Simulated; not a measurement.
# Ge4P: what a guessed cell relaxes into, part 2 of 2

Aim: relax a trial structure of Ge4P and see where it ends.

DFT PBE, scalar-relativistic, plane waves, PAW.

### Step 4. Relaxation on the finer mesh

The end of the coarse run is made exact in the group found at a tolerance of 0.06 Å and reduced to its primitive cell.

input.yaml reads:

```yaml
crystal:
  lattice:
    - [3.9534836658, 0.0, 0.0]
    - [0.0, 3.9534836658, 0.0]
    - [0.0, 0.0, 6.5298127862]
  atoms:
    - { symbol: Ge, position: [0.5, 0.0, 0.2846099913] }
    - { symbol: Ge, position: [0.0, 0.5, 0.7153900087] }
    - { symbol: Ge, position: [0.5, 0.0, 0.7153900087] }
    - { symbol: Ge, position: [0.0, 0.5, 0.2846099913] }
    - { symbol: P, position: [0.0, 0.0, 0.0] }
basis:
  ecutwfc: 420
kpoints:
  mp_grid: { grid: [10, 10, 6] }
hamiltonian:
  xc: pbe
scf:
  occupations: { method: gaussian, width: 0.1 }
output:
  forces: true
  stress: true
  eigenvalues: true
relax:
  adjacent_minimum: "off"
  f_tol: 0.01
  max_steps: 80
  cell: { stress_tol: 0.05 }
```

Started as:

```
> dft run input.yaml --threads 1 --pin off --max-ram 2048MiB --backend cpu --events-out ev --progress --plain --runs-dir out
```

Log:

```text
Warning: RAYON_NUM_THREADS=1 ignored (pool sized by the plan → 1); use --threads N
Engine: dft, aarch64-unknown-linux-gnu
Pseudopotentials: kind: paw
Pseudopotential: Ge, paw, valence charge 14, recommended cutoff 420 eV (normal), Ge.paw
Pseudopotential: P, paw, valence charge 5, recommended cutoff 420 eV (normal), P.paw
Functional definition: PBE
  parameter kappa = 0.804
  parameter beta = 0.06672455060314922
  exchange = pbe_x(kappa = kappa, mu = beta*pi^2/3)
  correlation = pbe_c(beta = beta)
Crystal: 5 atoms, lattice volume = 102.061 Å³
Basis set: ecut = 420 eV, 2029 PW (Γ), exchange–correlation on 54×54×90 points (8 copies of the dense FFT grid, shifted against one another)
Bands: 37, of which v1, the nominal top of the filled ones, is band 31 counted from 1 (30 counted from 0)
Symmetry: 16 space group operations
Space group: P4/mmm (ITA 123), of the structure as read, at distance tolerance 4.7e-5 Å
k-points: 84 of 600
Non-local potential: Ge, projectors of the file, l = 0: 2, l = 1: 2, l = 2: 3, l = 3: 1
Non-local potential: P, projectors of the file, l = 0: 2, l = 1: 2, l = 2: 2
PAW form: soft (Blöchl's): semilocal exchange-correlation on the pseudo side does not see the compensation charge
PAW one-centre angular grid: Ge, 590 points (default); XC on 64 Gauss nodes
PAW one-centre angular grid: P, 110 points (default); XC on 64 Gauss nodes
Initial density: superposition of atomic densities (neutral atoms: chi_scale 0, normalization atom), corrected by the library's trained network
Initial wavefunctions: pseudopotential atomic-orbital guess
Functional: x = pbe(κ = 0.804, μ = 0.2195149727645171), c = pbe(β = 0.06672455060314922)
SCF iter   1: F=—  HF=-17933.859164 eV  |F-HF|=—  |Δ(HF+E_count)|=         —  Δρ=1.20e-3  dr2=9.87e-4  ethr=1.77e-3  ⟨swp⟩=6.5  Hψ=12443  notcnv=0
preconditioner: auto → LDOS  [metal: Δε(μ)=0.009 eV  Ē_g=20.720 eV  σ=0.100 eV  W_gap=0.05  n_scr=36 (ndim 8)  ℏωp=28.7 eV  f_vac=0.015  D(μ)=3.43/eV (n_scr^D=28)  β→1.0]
SCF iter   2: F=—  HF=-17933.858565 eV  |F-HF|=—  |Δ(HF+E_count)|=   5.99e-4  Δρ=5.31e-4  dr2=2.01e-4  ethr=1.62e-6  ⟨swp⟩=2.9  Hψ=6626  notcnv=0  defer=1
SCF iter   3: F=—  HF=-17933.858498 eV  |F-HF|=—  |Δ(HF+E_count)|=   6.71e-5  Δρ=2.55e-4  dr2=4.38e-5  ethr=3.29e-7  ⟨swp⟩=2.0  Hψ=5580  notcnv=0  defer=1
SCF iter   4: F=—  HF=-17933.858451 eV  |F-HF|=—  |Δ(HF+E_count)|=   4.64e-5  Δρ=1.11e-4  dr2=8.55e-6  ethr=7.18e-8  ⟨swp⟩=2.0  Hψ=5558  notcnv=0  defer=1
SCF iter   5: F=—  HF=-17933.858458 eV  |F-HF|=—  |Δ(HF+E_count)|=   6.45e-6  Δρ=3.09e-5  dr2=8.44e-7  ethr=1.40e-8  ⟨swp⟩=2.0  Hψ=5595  notcnv=0  defer=1
SCF iter   6: F=-17933.858457 eV  HF=-17933.858457 eV  |F-HF|=2.33e-8  |Δ(HF+E_count)|=   5.95e-7  Δρ=6.95e-6  dr2=2.90e-8  ethr=1.64e-10  ⟨swp⟩=8.0  Hψ=15235  notcnv=0
SCF 1 converged in 6 iterations: F = -17933.858457 eV  dr2 = 2.90e-8
relax step   1: F+E_penalty+E_count = -17933.85845713 eV  Δ(F+E_penalty+E_count) = +0.000e0 eV  max|allowed force component| = 1.824e-1 eV/Å  Δτ_max = 0.0000 Å  P = -0.191 GPa  Ω = 102.061 Å³  (6 SCF iters, dr2 threshold 1.00e-7 eV, accepted)
Crystal: 5 atoms, lattice volume = 100.821 Å³
Basis set: ecut = 420 eV, 2013 PW (Γ), exchange–correlation on 54×54×90 points (8 copies of the dense FFT grid, shifted against one another)
Initial density: handed on by an earlier stage of this run
Initial wavefunctions: those handed on with the density
iter 1 solved again at ethr=2.14e-5 eV; its pass at ethr=3.10e-3 eV (dr2=1.31e-2 eV) is discarded
SCF iter   1: F=—  HF=-17933.880919 eV  |F-HF|=—  |Δ(HF+E_count)|=         —  Δρ=2.33e-3  dr2=1.29e-2  ethr=2.14e-5  ⟨swp⟩=1.6  Hψ=15248  notcnv=0
preconditioner: auto → LDOS  [metal: Δε(μ)=0.015 eV  Ē_g=20.758 eV  σ=0.100 eV  W_gap=0.08  n_scr=36 (ndim 8)  ℏωp=28.9 eV  f_vac=0.019  D(μ)=2.81/eV (n_scr^D=16)  β→1.0]
SCF iter   2: F=—  HF=-17933.879813 eV  |F-HF|=—  |Δ(HF+E_count)|=   1.11e-3  Δρ=1.25e-3  dr2=2.91e-3  ethr=2.12e-5  ⟨swp⟩=3.0  Hψ=6010  notcnv=0
SCF iter   3: F=—  HF=-17933.879184 eV  |F-HF|=—  |Δ(HF+E_count)|=   6.29e-4  Δρ=2.83e-4  dr2=3.24e-4  ethr=4.77e-6  ⟨swp⟩=2.0  Hψ=5578  notcnv=0
SCF iter   4: F=—  HF=-17933.879158 eV  |F-HF|=—  |Δ(HF+E_count)|=   2.62e-5  Δρ=6.97e-5  dr2=1.72e-5  ethr=5.30e-7  ⟨swp⟩=2.2  Hψ=4173  notcnv=0
SCF iter   5: F=-17933.879155 eV  HF=-17933.879155 eV  |F-HF|=3.33e-7  |Δ(HF+E_count)|=   3.09e-6  Δρ=2.04e-5  dr2=3.52e-7  ethr=8.20e-10  ⟨swp⟩=5.6  Hψ=14915  notcnv=0
SCF 2 converged in 5 iterations: F = -17933.879155 eV  dr2 = 3.52e-7
relax step   2: F+E_penalty+E_count = -17933.87915452 eV  Δ(F+E_penalty+E_count) = -2.070e-2 eV  max|allowed force component| = 2.419e-2 eV/Å  Δτ_max = 0.0454 Å  P = +0.202 GPa  Ω = 100.821 Å³  energy of the carried Pulay correction = +2.176e-4 eV  (5 SCF iters, dr2 threshold 5.00e-7 eV, accepted)
Crystal: 5 atoms, lattice volume = 101.160 Å³
Basis set: ecut = 420 eV, 1999 PW (Γ), exchange–correlation on 54×54×90 points (8 copies of the dense FFT grid, shifted against one another)
iter 1 solved again at ethr=6.04e-7 eV; its pass at ethr=3.10e-3 eV (dr2=3.68e-4 eV) is discarded
SCF iter   1: F=—  HF=-17933.883571 eV  |F-HF|=—  |Δ(HF+E_count)|=         —  Δρ=5.88e-4  dr2=3.70e-4  ethr=6.04e-7  ⟨swp⟩=2.4  Hψ=15875  notcnv=0
preconditioner: auto → LDOS  [metal: Δε(μ)=0.007 eV  Ē_g=20.753 eV  σ=0.100 eV  W_gap=0.04  n_scr=36 (ndim 8)  ℏωp=28.8 eV  f_vac=0.019  D(μ)=2.28/eV (n_scr^D=16)  β→1.0]
SCF iter   2: F=—  HF=-17933.883513 eV  |F-HF|=—  |Δ(HF+E_count)|=   5.82e-5  Δρ=1.62e-4  dr2=2.35e-5  ethr=6.04e-7  ⟨swp⟩=3.0  Hψ=5717  notcnv=0
SCF iter   3: F=—  HF=-17933.883510 eV  |F-HF|=—  |Δ(HF+E_count)|=   2.80e-6  Δρ=5.26e-5  dr2=2.45e-6  ethr=3.85e-8  ⟨swp⟩=2.0  Hψ=5708  notcnv=0
SCF iter   4: F=-17933.883509 eV  HF=-17933.883509 eV  |F-HF|=5.21e-8  |Δ(HF+E_count)|=   1.60e-6  Δρ=1.38e-5  dr2=1.42e-7  ethr=8.20e-10  ⟨swp⟩=7.4  Hψ=13977  notcnv=0
SCF 3 converged in 4 iterations: F = -17933.883509 eV  dr2 = 1.42e-7
relax step   3: F+E_penalty+E_count = -17933.88350869 eV  Δ(F+E_penalty+E_count) = -4.354e-3 eV  max|allowed force component| = 3.123e-2 eV/Å  Δτ_max = 0.0037 Å  P = -0.065 GPa  Ω = 101.160 Å³  energy of the carried Pulay correction = +1.578e-4 eV  (4 SCF iters, dr2 threshold 5.00e-7 eV, accepted)
Crystal: 5 atoms, lattice volume = 100.918 Å³
Basis set: ecut = 420 eV, 1975 PW (Γ), exchange–correlation on 54×54×90 points (8 copies of the dense FFT grid, shifted against one another)
iter 1 solved again at ethr=3.83e-7 eV; its pass at ethr=3.10e-3 eV (dr2=2.34e-4 eV) is discarded
SCF iter   1: F=—  HF=-17933.884384 eV  |F-HF|=—  |Δ(HF+E_count)|=         —  Δρ=5.26e-4  dr2=3.18e-4  ethr=3.83e-7  ⟨swp⟩=3.2  Hψ=15367  notcnv=0
preconditioner: auto → LDOS  [metal: Δε(μ)=0.037 eV  Ē_g=20.770 eV  σ=0.100 eV  W_gap=0.20  n_scr=36 (ndim 8)  ℏωp=28.9 eV  f_vac=0.018  D(μ)=2.01/eV (n_scr^D=16)  β→1.0]
SCF iter   2: F=—  HF=-17933.884321 eV  |F-HF|=—  |Δ(HF+E_count)|=   6.23e-5  Δρ=1.42e-4  dr2=3.25e-5  ethr=3.83e-7  ⟨swp⟩=2.0  Hψ=4015  notcnv=0
SCF iter   3: F=—  HF=-17933.884344 eV  |F-HF|=—  |Δ(HF+E_count)|=   2.33e-5  Δρ=4.26e-5  dr2=7.14e-6  ethr=5.33e-8  ⟨swp⟩=2.6  Hψ=5786  notcnv=0
SCF iter   4: F=-17933.884343 eV  HF=-17933.884343 eV  |F-HF|=5.10e-9  |Δ(HF+E_count)|=   1.39e-6  Δρ=8.95e-6  dr2=1.08e-7  ethr=3.23e-10  ⟨swp⟩=5.4  Hψ=14204  notcnv=0
SCF 4 converged in 4 iterations: F = -17933.884343 eV  dr2 = 1.08e-7
relax step   4: F+E_penalty+E_count = -17933.88434308 eV  Δ(F+E_penalty+E_count) = -8.344e-4 eV  max|allowed force component| = 8.086e-3 eV/Å  Δτ_max = 0.0034 Å  P = +0.078 GPa  Ω = 100.918 Å³  energy of the carried Pulay correction = +2.004e-4 eV  (4 SCF iters, dr2 threshold 1.97e-7 eV, accepted)
Crystal: 5 atoms, lattice volume = 101.036 Å³
Basis set: ecut = 420 eV, 1991 PW (Γ), exchange–correlation on 54×54×90 points (8 copies of the dense FFT grid, shifted against one another)
iter 1 solved again at ethr=1.94e-8 eV; its pass at ethr=3.10e-3 eV (dr2=1.18e-5 eV) is discarded
SCF iter   1: F=—  HF=-17933.884510 eV  |F-HF|=—  |Δ(HF+E_count)|=         —  Δρ=1.30e-4  dr2=1.72e-5  ethr=1.94e-8  ⟨swp⟩=3.4  Hψ=15345  notcnv=0
preconditioner: auto → LDOS  [metal: Δε(μ)=0.037 eV  Ē_g=20.767 eV  σ=0.100 eV  W_gap=0.20  n_scr=36 (ndim 8)  ℏωp=28.9 eV  f_vac=0.018  D(μ)=2.07/eV (n_scr^D=16)  β→1.0]
SCF iter   2: F=—  HF=-17933.884534 eV  |F-HF|=—  |Δ(HF+E_count)|=   2.38e-5  Δρ=3.14e-5  dr2=8.82e-7  ethr=1.94e-8  ⟨swp⟩=2.6  Hψ=5188  notcnv=0
SCF iter   3: F=—  HF=-17933.884533 eV  |F-HF|=—  |Δ(HF+E_count)|=   9.46e-8  Δρ=8.62e-6  dr2=4.90e-8  ethr=1.05e-10  ⟨swp⟩=7.1  Hψ=13981  notcnv=0
SCF iter   4: F=-17933.884533 eV  HF=-17933.884533 eV  |F-HF|=1.03e-8  |Δ(HF+E_count)|=   4.53e-8  Δρ=3.06e-6  dr2=7.55e-9  ethr=8.03e-11  ⟨swp⟩=4.0  Hψ=10911  notcnv=0
SCF 5 converged in 4 iterations: F = -17933.884533 eV  dr2 = 7.55e-9
relax step   5: F+E_penalty+E_count = -17933.88453343 eV  Δ(F+E_penalty+E_count) = -1.903e-4 eV  max|allowed force component| = 1.645e-3 eV/Å  Δτ_max = 0.0002 Å  P = +0.010 GPa  Ω = 101.036 Å³  energy of the carried Pulay correction = +1.797e-4 eV  (4 SCF iters, dr2 threshold 6.40e-8 eV, accepted)
Initial wavefunctions: pseudopotential atomic-orbital guess (no wavefunctions were taken with the density)
iter 1 solved again at ethr=7.16e-8 eV; its pass at ethr=3.10e-3 eV (dr2=4.37e-5 eV) is discarded
SCF iter   1: F=—  HF=-17933.883398 eV  |F-HF|=—  |Δ(HF+E_count)|=         —  Δρ=3.35e-4  dr2=2.38e-6  ethr=7.16e-8  ⟨swp⟩=3.7  Hψ=19743  notcnv=0
preconditioner: auto → LDOS  [metal: Δε(μ)=0.036 eV  Ē_g=20.766 eV  σ=0.100 eV  W_gap=0.20  n_scr=36 (ndim 8)  ℏωp=28.9 eV  f_vac=0.019  D(μ)=2.07/eV (n_scr^D=16)  β→1.0]
SCF iter   2: F=—  HF=-17933.884395 eV  |F-HF|=—  |Δ(HF+E_count)|=   9.97e-4  Δρ=4.36e-6  dr2=2.74e-8  ethr=3.91e-9  ⟨swp⟩=2.0  Hψ=3965  notcnv=0
SCF iter   3: F=—  HF=-17933.884395 eV  |F-HF|=—  |Δ(HF+E_count)|=   1.28e-8  Δρ=3.71e-6  dr2=7.92e-9  ethr=4.49e-11  ⟨swp⟩=2.2  Hψ=5773  notcnv=0
SCF iter   4: F=—  HF=-17933.884395 eV  |F-HF|=—  |Δ(HF+E_count)|=   1.04e-8  Δρ=7.59e-7  dr2=5.06e-10  ethr=1.30e-11  ⟨swp⟩=2.0  Hψ=5715  notcnv=0
SCF iter   5: F=—  HF=-17933.884395 eV  |F-HF|=—  |Δ(HF+E_count)|=  4.37e-11  Δρ=2.13e-7  dr2=6.61e-11  ethr=1.00e-12  ⟨swp⟩=6.8  Hψ=13363  notcnv=0
SCF iter   6: F=-17933.884395 eV  HF=-17933.884395 eV  |F-HF|=7.28e-12  |Δ(HF+E_count)|=  3.64e-12  Δρ=4.35e-8  dr2=1.58e-12  ethr=1.00e-12  ⟨swp⟩=4.4  Hψ=9266  notcnv=0
SCF 6 converged in 6 iterations: F = -17933.884395 eV  dr2 = 1.58e-12
relax step   6: F+E_penalty+E_count = -17933.88439470 eV  Δ(F+E_penalty+E_count) = +1.387e-4 eV  max|allowed force component| = 1.580e-3 eV/Å  Δτ_max = 0.0000 Å  P = +0.010 GPa  Ω = 101.036 Å³  stress off target by 1.77e-2 GPa  SCF on the basis re-selected at this cell (its energy is not comparable with the rows above)  (6 SCF iters)
basis re-selected at this cell: Δ(F+E_penalty+E_count) = +1.387e-4 eV, ΔP = -0.000 GPa vs the last step (what re-selecting the basis moved, of the pressure what is left beyond the Pulay correction that the steps carried, after the strain that the cell walked since its last selection, with what the two solves' SCF thresholds leave and, on support functions, any second-order correction that the steps lacked; it is no measure of the basis error at this ecutwfc). This SCF's stress stands 1.77e-2 GPa from its target on what of the cell is left free (relax.cell.stress_tol is 5.00e-2 GPa) and its largest allowed force component is 1.58e-3 eV/Å (relax.f_tol is 1.00e-2 eV/Å): within both
SCF converged after 6 iterations
Free energy (F): -17933.884395 eV
Harris-Foulkes:  -17933.884395 eV  (|F-HF|=7.28e-12)
Internal energy: -17933.874056 eV  (E = F + TS)
E sigma→0 (E₀):  -17933.879225 eV
Entropy (-TS):   -0.010339 eV (-2.068 meV/atom)
Fermi energy:    9.391501 eV
--- Per-component energies (eV) ---
  E_band       = -531.787888
  E_kinetic    = 508.932793
  E_local      = -9616.751043  (includes V_loc(G=0)·N_el)
  E_nonlocal   = 1696.670462
  E_hartree    = 4216.694803
  E_xc         = -362.283098
  E_vxc        = -316.892507  (∫ρ·V_xc dr)
  E_paw        = -8636.802081  (= ΣΔE_a)
  E_vpaw       = -1237.138648  (= ΣTr[D̂ρ^β])
  E_aug_tail   = 0.001497  (compensation charges beyond the density's cutoff)
  E_ewald      = -5740.337387
  E_smearing   = -0.010339  (= −TS)
  E_closure    = -0.000000  (closes the sum)
  Σ components = -17933.884395   (vs F -17933.884395, Δ=0.00e0)
--- Forces (eV/Å), atoms counted from 1 ---
  atom   1  Ge     0.00000000     0.00000000     0.00157960
  atom   2  Ge     0.00000000     0.00000000    -0.00157960
  atom   3  Ge     0.00000000     0.00000000    -0.00157960
  atom   4  Ge     0.00000000     0.00000000     0.00157960
  atom   5  P      0.00000000    -0.00000000     0.00000000
  max |Σ_I F_I| component: 6.94e-18 eV/Å
--- Stress (GPa, compression-positive) ---
        0.017673       0.000000       0.000000
        0.000000       0.017673       0.000000
        0.000000       0.000000      -0.003990
  P = ⅓ Tr σ = 0.0105 GPa (0.105 kbar)
--- Band table (eV; the first three rows and the last of 84) ---
  k-point 0: bands = ["-15.4528", "-15.4473", "-15.4227", "-15.3780", "-15.3762", "-15.3618", "-15.3618", "-15.3349", "-15.3254", "-15.3254", "-15.3241", "-15.2952", "-15.2952", "-15.2683", "-15.2683", "-15.2464", "-15.2443", "-15.2259", "-15.1774", "-15.1758", "-4.0085", "-1.3664", "-0.0011", "4.4444", "5.8848", "5.8848", "6.7748", "8.0087", "8.0706", "8.2572", "8.2572", "9.8616", "9.9828", "9.9828", "12.3502", "13.0707", "15.5186"]
  k-point 1: bands = ["-15.4527", "-15.4473", "-15.4218", "-15.3778", "-15.3763", "-15.3614", "-15.3614", "-15.3359", "-15.3259", "-15.3259", "-15.3232", "-15.2950", "-15.2950", "-15.2685", "-15.2685", "-15.2466", "-15.2443", "-15.2267", "-15.1774", "-15.1758", "-3.9318", "-1.8192", "0.5898", "4.4992", "5.9596", "5.9596", "6.5537", "6.6664", "7.9293", "7.9293", "9.1917", "10.2647", "10.3674", "10.3674", "12.2238", "13.1275", "15.8330"]
  k-point 2: bands = ["-15.4526", "-15.4474", "-15.4201", "-15.3772", "-15.3766", "-15.3603", "-15.3603", "-15.3378", "-15.3269", "-15.3269", "-15.3213", "-15.2946", "-15.2946", "-15.2688", "-15.2688", "-15.2470", "-15.2442", "-15.2283", "-15.1773", "-15.1758", "-3.7213", "-2.4570", "1.5951", "4.6334", "5.3221", "6.1560", "6.1619", "6.1619", "7.3876", "7.3876", "10.0440", "11.0114", "11.0114", "11.1840", "11.5579", "14.0222", "14.7269"]
  k-point 83: bands = ["-15.4182", "-15.4182", "-15.3812", "-15.3807", "-15.3807", "-15.3582", "-15.3490", "-15.3228", "-15.3000", "-15.3000", "-15.2981", "-15.2969", "-15.2969", "-15.2809", "-15.2739", "-15.2694", "-15.2694", "-15.2565", "-15.2210", "-15.2210", "-1.1547", "0.9116", "0.9116", "1.4723", "1.4723", "2.9274", "4.5696", "5.4970", "7.5953", "8.0962", "8.0962", "8.6477", "8.6477", "9.6691", "13.9719", "14.6067", "17.1994"]
--- Relaxed structure (5 steps of the walk, 5 accepted, 1 SCFs on fresh bases) ---
  F+E_penalty+E_count = -17933.88439470 eV   max|allowed force component| = 1.580e-3 eV/Å   (the final SCF, on the basis selected at the relaxed cell)
  cell:  # Å, volume = 101.0357 Å³
    - [3.899186299652538, -2.8512695359501155e-34, 0.0]
    - [-2.8512695359501155e-34, 3.899186299652538, 0.0]
    - [0.0, 0.0, 6.645488676701713]
  atoms:
    - { symbol: Ge, position: [0.5, 1.278762360333031e-35, 0.29163324519852757] }
    - { symbol: Ge, position: [2.5636140652390774e-34, 0.5, 0.7083667548014724] }
    - { symbol: Ge, position: [0.5, 1.278762360333031e-35, 0.7083667548014724] }
    - { symbol: Ge, position: [1.5284254878266234e-34, 0.5, 0.29163324519852757] }
    - { symbol: P, position: [-1.6380336901408831e-34, 6.0893445730144145e-37, -1.3283102692032331e-20] }
```

Run time: 2 min. Hardware: 1 thread of Arm Neoverse V1, shared host; peak memory 0.51 GiB.

The steps of the relaxation:

| step | energy from step 1 (eV/cell) | largest force component (eV/Å) | pressure (GPa) | volume (Å³) |
| --- | --- | --- | --- | --- |
| 1 | 0.0000 | 0.1824 | -0.19 | 102.06 |
| 2 | -0.0207 | 0.0242 | 0.20 | 100.82 |
| 3 | -0.0251 | 0.0312 | -0.06 | 101.16 |
| 4 | -0.0259 | 0.0081 | 0.08 | 100.92 |
| 5 | -0.0261 | 0.0016 | 0.01 | 101.04 |
| 6 | -0.0259 | 0.0016 | 0.01 | 101.04 |

Step 1 is the start. Step 6 repeats the geometry before it on a plane-wave basis chosen anew for that cell, so its energy need not be comparable with the rows above.

|  | before | after | change |
| --- | --- | --- | --- |
| a (Å) | 3.953 | 3.899 | -1.4 % |
| b (Å) | 3.953 | 3.899 | -1.4 % |
| c (Å) | 6.530 | 6.645 | +1.8 % |
| volume (Å³/atom) | 20.41 | 20.21 | -1.0 % |
| shortest distance (Å) | 2.713 | 2.749 | +1.3 % |
| space group (0.01 Å) | P4/mmm | P4/mmm | same |

The run keeps the 16 symmetry operations of the start, so it could not have lowered the symmetry.

### Step 5. Changing settings: occupations.method tetrahedron_uncorrected, width left out

input.yaml reads:

```yaml
crystal:
  lattice:
    - [3.8991862997, 0.0, 0.0]
    - [0.0, 3.8991862997, 0.0]
    - [0.0, 0.0, 6.6454886767]
  atoms:
    - { symbol: Ge, position: [0.5, 0.0, 0.2916332452] }
    - { symbol: Ge, position: [0.0, 0.5, 0.7083667548] }
    - { symbol: Ge, position: [0.5, 0.0, 0.7083667548] }
    - { symbol: Ge, position: [0.0, 0.5, 0.2916332452] }
    - { symbol: P, position: [0.0, 0.0, 0.0] }
basis:
  ecutwfc: 420
kpoints:
  mp_grid: { grid: [10, 10, 6] }
hamiltonian:
  xc: pbe
scf:
  occupations: { method: tetrahedron_uncorrected }
output:
  forces: true
  eigenvalues: true
  stress: true
```

Started as:

```
> dft run input.yaml --threads 1 --pin off --max-ram 2048MiB --backend cpu --events-out ev --progress --plain --runs-dir out
```

Log, cut to the lines that bear on the results:

```text
Warning: RAYON_NUM_THREADS=1 ignored (pool sized by the plan → 1); use --threads N
[...]
[... 4 set-up lines as earlier in the session ...]
[...]
Crystal: 5 atoms, lattice volume = 101.036 Å³
Basis set: ecut = 420 eV, 1991 PW (Γ), exchange–correlation on 54×54×90 points (8 copies of the dense FFT grid, shifted against one another)
Bands: 37, of which v1, the nominal top of the filled ones, is band 31 counted from 1 (30 counted from 0)
[... 2 set-up lines as earlier in the session ...]
k-points: 84 of 600
[...]
SCF iter   1: F=—  HF=-17933.750565 eV  |F-HF|=—  |Δ(HF+E_count)|=         —  Δρ=1.37e-3  dr2=2.24e-3  ethr=1.77e-3  ⟨swp⟩=6.9  Hψ=12819  notcnv=0
[...]
SCF iter   8: F=-17933.749991 eV  HF=-17933.749991 eV  |F-HF|=6.78e-9  |Δ(HF+E_count)|=   4.11e-9  Δρ=4.62e-6  dr2=2.69e-8  ethr=1.64e-10  ⟨swp⟩=6.7  Hψ=11036  notcnv=0
[...]
SCF converged after 8 iterations
Free energy (F): -17933.749991 eV
[...]
E sigma→0 (E₀):  -17933.749991 eV
Entropy (-TS):   -0.000182 eV (-0.036 meV/atom)
Fermi energy:    9.371424 eV
[...]
--- Forces (eV/Å), atoms counted from 1 ---
  atom   1  Ge    -0.00000000     0.00000000    -0.00603462
  atom   2  Ge     0.00000000     0.00000000     0.00603462
  atom   3  Ge     0.00000000     0.00000000     0.00603462
  atom   4  Ge    -0.00000000     0.00000000    -0.00603462
  atom   5  P     -0.00000000     0.00000000     0.00000000
[...]
--- Stress (GPa, compression-positive) ---
        0.648405       0.000000       0.000000
        0.000000       0.648405       0.000000
        0.000000       0.000000      -0.818009
  P = ⅓ Tr σ = 0.1596 GPa (1.596 kbar)
--- Band table (eV; the first three rows and the last of 84) ---
[...]
```

Run time: 19 s. Hardware: 1 thread of Arm Neoverse V1, shared host; peak memory 0.47 GiB.

```
    run     ending         energy change  pressure (GPa)  gap (eV)  force (eV/Å)  cycles   time
 step 4  converged                     0             0.0      0.00          0.00       -  2 min
variant  converged  +25.8 meV/atom (σ→0)             0.2      0.00          0.01       8   19 s
```

Changing the smearing moves the energy by +25.8 meV/atom (σ→0 values).

### Step 6. Summary of results

What follows sums up all 2 parts. Changes of volume or cell count from the first structure of part 1.

```
                              quantity                                                                      value
symmetry at the end (tolerance 0.05 Å)                                               space group P4/mmm (No. 123)
                     conventional cell  a = 3.899 Å, b = 3.899 Å, c = 6.645 Å, α = 90.00°, β = 90.00°, γ = 90.00°
                                volume                                                              20.21 Å³/atom
     energy over the elements, black P                                                              +0.34 eV/atom
                       gap on the mesh                                                               none (metal)
```

The space group P4/mmm (No. 123) is kept, and the volume per atom grows by 27.0 % from the first guess. With a positive formation energy it can't be a ground state. No finished test with a distortion of lower symmetry is shown, so the end may be a saddle point.
